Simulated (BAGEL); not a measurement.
# C2HBF2 (SMILES C#CB(F)F): HF/STO-3G (density fitting with qzvpp-jkfit)

Aim: the energy change on altering one bond length of C2HBF2 at HF/STO-3G (density fitting with qzvpp-jkfit), from 2 runs. 

The calculation is run with BAGEL 1.2.2.

2 further runs of the same task are left out: 2 set aside as unsound or not needed.

### Step 1. The structure to begin with

C2HBF2 has 6 atoms, charge 0, and is taken as a singlet. As SMILES, `C#CB(F)F`. The coordinates come from a PBE0-D4/def2-TZVP relaxation.

Bond lengths: C1–C2 1.203 Å, C2–B3 1.521 Å, B3–F4 1.316 Å, B3–F5 1.316 Å, C1–H6 1.066 Å. Angles: C1–C2–B3 180.0°, C2–B3–F4 121.1°, C2–B3–F5 121.1°, F4–B3–F5 117.8°, C2–C1–H6 180.0°.

### Step 2. A single-point energy at HF/STO-3G (density fitting with qzvpp-jkfit)

Input file hf.json:

```json
{ "bagel" : [

{
  "title" : "molecule",
  "basis" : "sto-3g",
  "df_basis" : "qzvpp-jkfit",
  "angstrom" : true,
  "geometry" : [
    { "atom" : "C", "xyz" : [      -0.883700,       0.450800,       1.253400 ] },
    { "atom" : "C", "xyz" : [      -0.218600,       0.106200,       0.311700 ] },
    { "atom" : "B", "xyz" : [       0.622000,      -0.329200,      -0.878400 ] },
    { "atom" : "F", "xyz" : [       0.153600,      -1.179500,      -1.766600 ] },
    { "atom" : "F", "xyz" : [       1.841700,       0.131700,      -1.054100 ] },
    { "atom" : "H", "xyz" : [      -1.473000,       0.756000,       2.087900 ] }
  ]
},

{ "title" : "hf" },

{ "title" : "print", "file" : "orbitals.molden", "orbitals" : true }

]}
```

Run with:

```bash
$ BAGEL_NUM_THREADS=1 BAGEL hf.json > hf.out
```

The program printed:

```text
* using 1 threads per process

  ===============================================================
  ===============================================================

  *** Geometry ***

  { "atom" : "C", "xyz" : [     -1.669951,      0.851889,      2.368583 ] },
  { "atom" : "C", "xyz" : [     -0.413094,      0.200689,      0.589028 ] },
  { "atom" : "B", "xyz" : [      1.175410,     -0.622098,     -1.659935 ] },
  { "atom" : "F", "xyz" : [      0.290262,     -2.228932,     -3.338390 ] },
  { "atom" : "F", "xyz" : [      3.480309,      0.248877,     -1.991960 ] },
  { "atom" : "H", "xyz" : [     -2.783567,      1.428633,      3.945559 ] },

  Number of auxiliary basis functions:      397

  Since a DF basis is specified, we compute 2- and 3-index integrals:
    o Being stored without compression. Storage requirement is 0.002 GB

  Number of basis functions:       26
  Number of electrons      :       36

    * METHOD: MOLECULE                             0.11

  *** RHF ***

  === Nuclear Repulsion ===
   133.5217771617

      * DIIS with orbital gradients will be used.

  === RHF iteration (sto-3g) ===
      0       -295.78545860          0.02052942           0.01
      1       -295.87574010          0.00519481           0.01
      2       -295.88049306          0.00165302           0.01
      3       -295.88094953          0.00089746           0.01
      4       -295.88108482          0.00009640           0.01
      5       -295.88108973          0.00004805           0.01
      6       -295.88109129          0.00002059           0.01
      7       -295.88109161          0.00000455           0.01
      8       -295.88109162          0.00000116           0.01
      9       -295.88109162          0.00000062           0.01
     10       -295.88109162          0.00000029           0.01
     11       -295.88109162          0.00000004           0.01
     12       -295.88109162          0.00000002           0.01
     13       -295.88109162          0.00000001           0.01
     14       -295.88109162          0.00000001           0.01
    * SCF iteration converged.

    * Permanent dipole moment:
           (    0.194977,    -0.101211,    -0.276328) a.u.

    * METHOD: HF                                   0.22

    * METHOD: PRINT                                0.00

  ===============================================================
```

Run time: 0.44 s. Hardware: 1 thread of Arm Neoverse V1, shared host; peak memory 0.083 GiB.

### Step 3. The distorted shape, same level

Input file input.json:

```json
{ "bagel": [

{
  "title": "molecule",
  "basis": "sto-3g",
  "df_basis": "qzvpp-jkfit",
  "angstrom": "true",
  "geometry": [
    { "atom": "C", "xyz": [      -1.303975,       0.668487,       1.848414 ] },
    { "atom": "C", "xyz": [      -0.638875,       0.323887,       0.906714 ] },
    { "atom": "B", "xyz": [       0.622000,      -0.329200,      -0.878400 ] },
    { "atom": "F", "xyz": [       0.153600,      -1.179500,      -1.766600 ] },
    { "atom": "F", "xyz": [       1.841700,       0.131700,      -1.054100 ] },
    { "atom": "H", "xyz": [      -1.893275,       0.973687,       2.682914 ] }
  ]
},

{
  "title": "hf"
},

{
  "title": "print",
  "file": "orbitals.molden",
  "orbitals": "true"
}

]}
```

Run with:

```bash
$ BAGEL_NUM_THREADS=1 BAGEL input.json > input.out
```

The program printed:

```text
* using 1 threads per process

  ===============================================================
  ===============================================================

  *** Geometry ***

  { "atom" : "C", "xyz" : [     -2.464156,      1.263257,      3.492996 ] },
  { "atom" : "C", "xyz" : [     -1.207299,      0.612058,      1.713441 ] },
  { "atom" : "B", "xyz" : [      1.175410,     -0.622098,     -1.659935 ] },
  { "atom" : "F", "xyz" : [      0.290262,     -2.228932,     -3.338390 ] },
  { "atom" : "F", "xyz" : [      3.480309,      0.248877,     -1.991960 ] },
  { "atom" : "H", "xyz" : [     -3.577771,      1.840002,      5.069973 ] },

  Number of auxiliary basis functions:      397

  Since a DF basis is specified, we compute 2- and 3-index integrals:
    o Being stored without compression. Storage requirement is 0.002 GB

  Number of basis functions:       26
  Number of electrons      :       36

    * METHOD: MOLECULE                             0.11

  *** RHF ***

  === Nuclear Repulsion ===
   120.5981612033

      * DIIS with orbital gradients will be used.

  === RHF iteration (sto-3g) ===
      0       -295.60491047          0.02355748           0.01
      1       -295.71842658          0.00778184           0.01
      2       -295.72841922          0.00157925           0.01
      3       -295.72893656          0.00100102           0.01
      4       -295.72908745          0.00012125           0.01
      5       -295.72909145          0.00002620           0.01
      6       -295.72909174          0.00000561           0.01
      7       -295.72909176          0.00000160           0.01
      8       -295.72909176          0.00000077           0.01
      9       -295.72909176          0.00000044           0.01
     10       -295.72909176          0.00000022           0.01
     11       -295.72909176          0.00000008           0.01
     12       -295.72909176          0.00000002           0.01
     13       -295.72909176          0.00000001           0.01
    * SCF iteration converged.

    * Permanent dipole moment:
           (   -0.451438,     0.233650,     0.638875) a.u.

    * METHOD: HF                                   0.21

    * METHOD: PRINT                                0.00

  ===============================================================
```

It took 0.44 s on 1 thread of Arm Neoverse V1, shared host; peak memory 0.083 GiB.

### Step 4. Summary of results

At HF/STO-3G (density fitting with qzvpp-jkfit):

| quantity | value |
| --- | --- |
| first shape: total energy | -295.88109 Eh |
| first shape: dipole moment | 0.90 D |
| first shape: HOMO energy | -9.52 eV |
| first shape: LUMO energy | 6.64 eV |
| first shape: HOMO–LUMO gap | 16.15 eV |
| distorted shape: total energy | -295.72909 Eh |
| distorted shape: dipole moment | 2.08 D |
| distorted shape: HOMO energy | -8.12 eV |
| distorted shape: LUMO energy | 6.04 eV |
| distorted shape: HOMO–LUMO gap | 14.15 eV |
| energy change with the C2–B3 bond stretched from 1.521 to 2.281 Å | 4.136 eV |

With the C2–B3 bond stretched from 1.521 to 2.281 Å the energy rises by 4.14 eV (399 kJ/mol). The first shape isn't relaxed at this level, so the change isn't measured from a minimum. The minimal basis adds a large error of its own.
